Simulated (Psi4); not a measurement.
# OMP2/def2-SVPD (core potential, density fitting for correlation) run of [SnH5]− (SMILES [H][Sn-]([H])([H])([H])[H])

Aim: the energy change on altering one bond length of [SnH5]− at OMP2/def2-SVPD (core potential, density fitting for correlation), from 2 runs. 

The calculation is run with Psi4 1.11.

2 further runs of the same task are left out: 2 set aside as unsound or not needed.

### Step 1. The structure to begin with

The species is [SnH5]− (6 atoms), meant as a singlet with charge -1. As SMILES, `[H][Sn-]([H])([H])([H])[H]`. Geometry: a GFN2-xTB relaxation, a rough one for these elements and not checked as a minimum.

Bond lengths: Sn1–H2 1.885 Å, Sn1–H3 1.889 Å, Sn1–H4 1.782 Å, Sn1–H5 1.783 Å, Sn1–H6 1.782 Å. Angles: H2–Sn1–H3 179.8°, H2–Sn1–H4 90.0°, H2–Sn1–H5 89.9°, H2–Sn1–H6 90.0°, H3–Sn1–H4 90.0°, H3–Sn1–H5 89.9°, H3–Sn1–H6 90.2°, H4–Sn1–H5 120.0°, H4–Sn1–H6 120.0°, H5–Sn1–H6 119.9°.

### Step 2. The energy at OMP2/def2-SVPD (core potential, density fitting for correlation)

h5sn.in reads:

```
memory 1600 MB

molecule {
  -1 1
  Sn     0.000450    -0.001410     0.000420
  H     -0.020070    -0.006290     1.885790
  H      0.020250     0.010720    -1.888030
  H      1.782780     0.010780     0.018860
  H     -0.902470     1.535970    -0.003420
  H     -0.880950    -1.549760    -0.013620
  units angstrom
  symmetry c1
  no_reorient
  no_com
}

set {
  basis def2-SVPD
  puream true
  e_convergence 1e-09
  d_convergence 1e-08
  scf_type pk
  num_frozen_docc 4
}

E, wfn = energy("omp2", return_wfn=True)
print_variables()
```

Launch:

```console
$ psi4 -i h5sn.in -o h5sn.out -n 1
```

h5sn.out, cut to the lines that bear on the results:

```text
[...]
    !!!  WARNING: ECP capability is in beta. Please check occupations closely.  !!!
[...]
  Running in c1 symmetry.
[...]
  Nuclear repulsion =   33.811612386778179
[...]
  Multiplicity = 1
[...]
  Nalpha       = 14
  Nbeta        = 14
[...]
    Number of basis functions: 72
[...]
   @RHF iter   1:  -216.05295515080724   -1.56703e+00   5.10955e-03 DIIS/ADIIS
[...]
   @RHF iter   9:  -216.15485035916399   -2.47837e-11   9.73236e-09 DIIS
[...]
    Orbital Energies [Eh]
    ---------------------
    Doubly Occupied:
       1A     -5.659492     2A     -3.850299     3A     -3.850286
       4A     -3.846788     5A     -1.119286     6A     -1.117555
       7A     -1.117535     8A     -1.109760     9A     -1.109747
      10A     -0.463526    11A     -0.250984    12A     -0.250693
      13A     -0.238871    14A     -0.103972
[...]
  @RHF Final Energy:  -216.15485035916399
   => Energetics <=
    Nuclear Repulsion Energy =             33.8116123867781795
    One-Electron Energy =                -451.7553394890769596
    Two-Electron Energy =                 201.7888767431348072
    Total Energy =                       -216.1548503591639872
[...]
 Multipole Moments:
 ------------------------------------------------------------------------------------
     Multipole            Electronic (a.u.)      Nuclear  (a.u.)        Total (a.u.)
 ------------------------------------------------------------------------------------
 L = 1.  Multiply by 2.5417464519 to convert [e a0] to [Debye]
 Dipole X            :         -0.0171605            0.0178390            0.0006785
 Dipole Y            :          0.0508329           -0.0559359           -0.0051030
 Dipole Z            :         -0.0118981            0.0166674            0.0047693
 Magnitude           :                                                    0.0070176
[...]
	Warning: cc_lambda option is changed to TRUE
	For this residual convergence, default PCG convergence is:     1.00e-07
[...]
	DF-MP2 Total Energy (a.u.)         :  -216.32654204954667
[...]
	DF-MP2 Total Energy (a.u.)         :  -216.32910294745210
[...]
	DF-OMP2 Total Energy (a.u.)        :  -216.32910294744403
[...]
```

Wall time 11 s (1 thread of Intel Xeon Platinum 8488C (Sapphire Rapids), shared host); peak memory 0.26 GiB.

### Step 3. The distorted shape at the same level

h5sn.json reads:

```json
{
 "schema_name": "qcschema_input",
 "schema_version": 1,
 "molecule": {
  "schema_name": "qcschema_molecule",
  "schema_version": 2,
  "symbols": ["Sn", "H", "H", "H", "H", "H"],
  "geometry": [-0.04404952, -0.03017137, 4.28317009, -0.0828267, -0.03939323, 7.84600303, 0.03826695, 0.02025786, -3.56785962, 3.32406605, -0.00713561, 4.31801664, -1.75032103, 2.87505578, 4.27591354, -1.70965412, -2.95612881, 4.25663833],
  "molecular_charge": -1,
  "molecular_multiplicity": 1,
  "fix_symmetry": "c1"
 },
 "driver": "energy",
 "model": {
  "method": "omp2",
  "basis": "def2-SVPD"
 },
 "keywords": {
  "puream": true,
  "e_convergence": 1e-09,
  "d_convergence": 1e-08,
  "scf_type": "pk",
  "num_frozen_docc": 4
 }
}
```

Launch:

```console
$ psi4 --qcschema h5sn.json -n 1 --memory 1600MB
```

stdout, cut to the lines that bear on the results:

```text
[...]
    !!!  WARNING: ECP capability is in beta. Please check occupations closely.  !!!
[...]
  Running in c1 symmetry.
[...]
  Nuclear repulsion =   30.136477808821841
[...]
  Multiplicity = 1
[...]
  Nalpha       = 14
  Nbeta        = 14
[...]
    Number of basis functions: 72
[...]
   @RHF iter   1:  -216.00524391551258   -1.62376e+00   4.36248e-03 DIIS/ADIIS
[...]
   @RHF iter  10:  -216.07932428010290   -9.86233e-12   4.29471e-09 DIIS
[...]
    Orbital Energies [Eh]
    ---------------------
    Doubly Occupied:
       1A     -5.750479     2A     -3.940173     3A     -3.938773
       4A     -3.938764     5A     -1.207496     6A     -1.203712
       7A     -1.203694     8A     -1.201543     9A     -1.201534
      10A     -0.531279    11A     -0.325507    12A     -0.325256
      13A     -0.252549    14A     -0.043641
[...]
  @RHF Final Energy:  -216.07932428010290
   => Energetics <=
    Nuclear Repulsion Energy =             30.1364778088218408
    One-Electron Energy =                -442.3028026760881630
    Two-Electron Energy =                 196.0870005871634305
    Total Energy =                       -216.0793242801028953
[...]
 Multipole Moments:
 ------------------------------------------------------------------------------------
     Multipole            Electronic (a.u.)      Nuclear  (a.u.)        Total (a.u.)
 ------------------------------------------------------------------------------------
 L = 1.  Multiply by 2.5417464519 to convert [e a0] to [Debye]
 Dipole X            :         -0.0843882            0.0311152           -0.0532729
 Dipole Y            :         -0.0716350            0.0340361           -0.0375990
 Dipole Z            :          8.5670720           -3.3534322            5.2136398
 Magnitude           :                                                    5.2140476
[...]
	Warning: cc_lambda option is changed to TRUE
	For this residual convergence, default PCG convergence is:     1.00e-07
[...]
	DF-MP2 Total Energy (a.u.)         :  -216.24728782345790
[...]
	DF-MP2 Total Energy (a.u.)         :  -216.25112250740023
[...]
	DF-OMP2 Total Energy (a.u.)        :  -216.25112250741296
[...]
```

The result, in JSON:

```text
{
 "driver": "energy",
 "model": {
  "method": "omp2",
  "basis": "def2-SVPD"
 },
 "success": true,
 "return_result": -216.25112250741296,
 "properties": {
  "calcinfo_nbasis": 72,
  "calcinfo_nmo": 72,
  "calcinfo_nalpha": 14,
  "calcinfo_nbeta": 14,
  "calcinfo_natom": 6,
  "nuclear_repulsion_energy": 30.13647780882184,
  "return_energy": -216.25112250741296,
  "scf_one_electron_energy": -442.30280267608816,
  "scf_two_electron_energy": 196.08700058716343,
  "scf_dipole_moment": [-0.05327294660710688, -0.03759897413093638, 5.213639845532817],
  "scf_total_energy": -216.0793242801029,
  "scf_iterations": 10,
  "mp2_singles_energy": 0.0,
  "mp2_doubles_energy": -0.16796354335499847,
  "mp2_correlation_energy": -0.1679635433550004,
  "mp2_total_energy": -216.2472878234579
 }
}
```

Run time: 18 s. Hardware: 1 thread of Intel Xeon Platinum 8488C (Sapphire Rapids), shared host; peak memory 0.26 GiB.

### Step 4. Results

At OMP2/def2-SVPD (core potential, density fitting for correlation), 4 core orbitals frozen:

```
                                                              quantity          value
                                             first shape: total energy  -216.32910 Eh
                      first shape: HOMO energy (Hartree–Fock orbitals)       -2.83 eV
                      first shape: LUMO energy (Hartree–Fock orbitals)        5.61 eV
    first shape: HOMO–LUMO gap (to an unbound level, set by the basis)        8.44 eV
              first shape: correlation energy (4 core orbitals frozen)     -174.3 mEh
                                         distorted shape: total energy  -216.25112 Eh
                  distorted shape: HOMO energy (Hartree–Fock orbitals)       -1.19 eV
                  distorted shape: LUMO energy (Hartree–Fock orbitals)        4.61 eV
distorted shape: HOMO–LUMO gap (to an unbound level, set by the basis)        5.80 eV
          distorted shape: correlation energy (4 core orbitals frozen)     -171.8 mEh
    energy change with the Sn1–H3 bond stretched from 1.889 to 4.155 Å       2.122 eV
```

What this shows: With the Sn1–H3 bond stretched from 1.889 to 4.155 Å the energy rises by 2.12 eV (49 kcal/mol). The first shape isn't relaxed at this level, so the change isn't measured from a minimum.
